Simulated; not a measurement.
Born–Oppenheimer molecular dynamics of a periodic cell of 17 atoms, Rb₄La₄CS₈ (host RbLaS2, host structure R-3m, interstitial C). It starts from a relaxed structure.

All numbers below come from DFT PBE, scalar-relativistic, plane waves, PAW. Settings: accuracy low, cutoff 420 eV, k mesh 1x1x1, fermi-dirac smearing 0.05 eV, spin collinear.

```
ensemble        : NVT, Langevin thermostat
time step       : 1 fs
steps asked     : 160
set temperature : 1200 K
friction        : 0.02 /fs
seed            : 187059
```

First frame:

```xyz
17
Lattice="-4.2960 -2.4803 7.6433 4.2960 -2.4803 7.6433 0.0000 4.9606 7.6433" Properties=species:S:1:pos:R:3
Rb -0.110 -0.088 -0.115
La -0.063 -0.071 11.422
S 0.051 0.014 5.065
S 0.062 -0.004 17.300
Rb -0.007 -2.484 7.396
La -0.015 2.471 3.519
S 0.486 -2.200 13.739
S -0.099 2.423 9.957
Rb -1.685 1.506 7.604
La 2.108 -1.264 3.431
S -2.269 1.170 12.883
S 2.034 -1.306 9.854
Rb 2.018 1.188 7.528
La -2.241 -1.260 3.778
S 2.186 1.276 12.709
S -2.120 -1.185 9.658
C -0.299 -2.654 12.362
```

Task: What does the run give?

Result: The run went to its last step.

```json
{
 "steps done": "160",
 "time covered": "160 fs",
 "mean temperature over the second half": "1155 K",
 "spread of the potential energy over the second half": "16.1 meV per atom",
 "mean potential energy of the second half above the start": "125.6 meV per atom"
}
```

A run of 0.16 ps of so small a system gives no equilibrium averages. Limits of this set-up: coarse k mesh, low accuracy level.

Task: What happens to the structure?

Result: Mean squared displacements from the first frame to the last, about the centre of mass: Rb 0.15 Å², La 0.09 Å², S 0.17 Å², C 0.42 Å². The details hang on the random start.

Task: How do temperature and energy run in time?

Result: 
| time (fs) | T (K) | potential energy less start (eV) |
| --- | --- | --- |
| 0.0 | 1129 | 0.000 |
| 8.0 | 1027 | 0.163 |
| 16.0 | 747 | 0.331 |
| 24.0 | 868 | 0.568 |
| 32.0 | 790 | 0.752 |
| 40.0 | 771 | 0.999 |
| 48.0 | 1130 | 1.308 |
| 56.0 | 961 | 1.533 |
| 64.0 | 1015 | 1.721 |
| 72.0 | 1086 | 1.833 |
| 80.0 | 1067 | 1.879 |
| 88.0 | 1087 | 1.891 |
| 96.0 | 902 | 2.222 |
| 104.0 | 867 | 2.245 |
| 112.0 | 1161 | 2.014 |
| 120.0 | 1170 | 1.810 |
| 128.0 | 1076 | 1.862 |
| 136.0 | 1565 | 2.078 |
| 144.0 | 1466 | 2.253 |
| 152.0 | 1322 | 2.609 |
| 160.0 | 1009 | 2.745 |

Run time: 8.3 min on 1 thread of AMD EPYC 9R45 96-Core Processor (Zen 5) (shared host), peak memory 0.89 GiB.
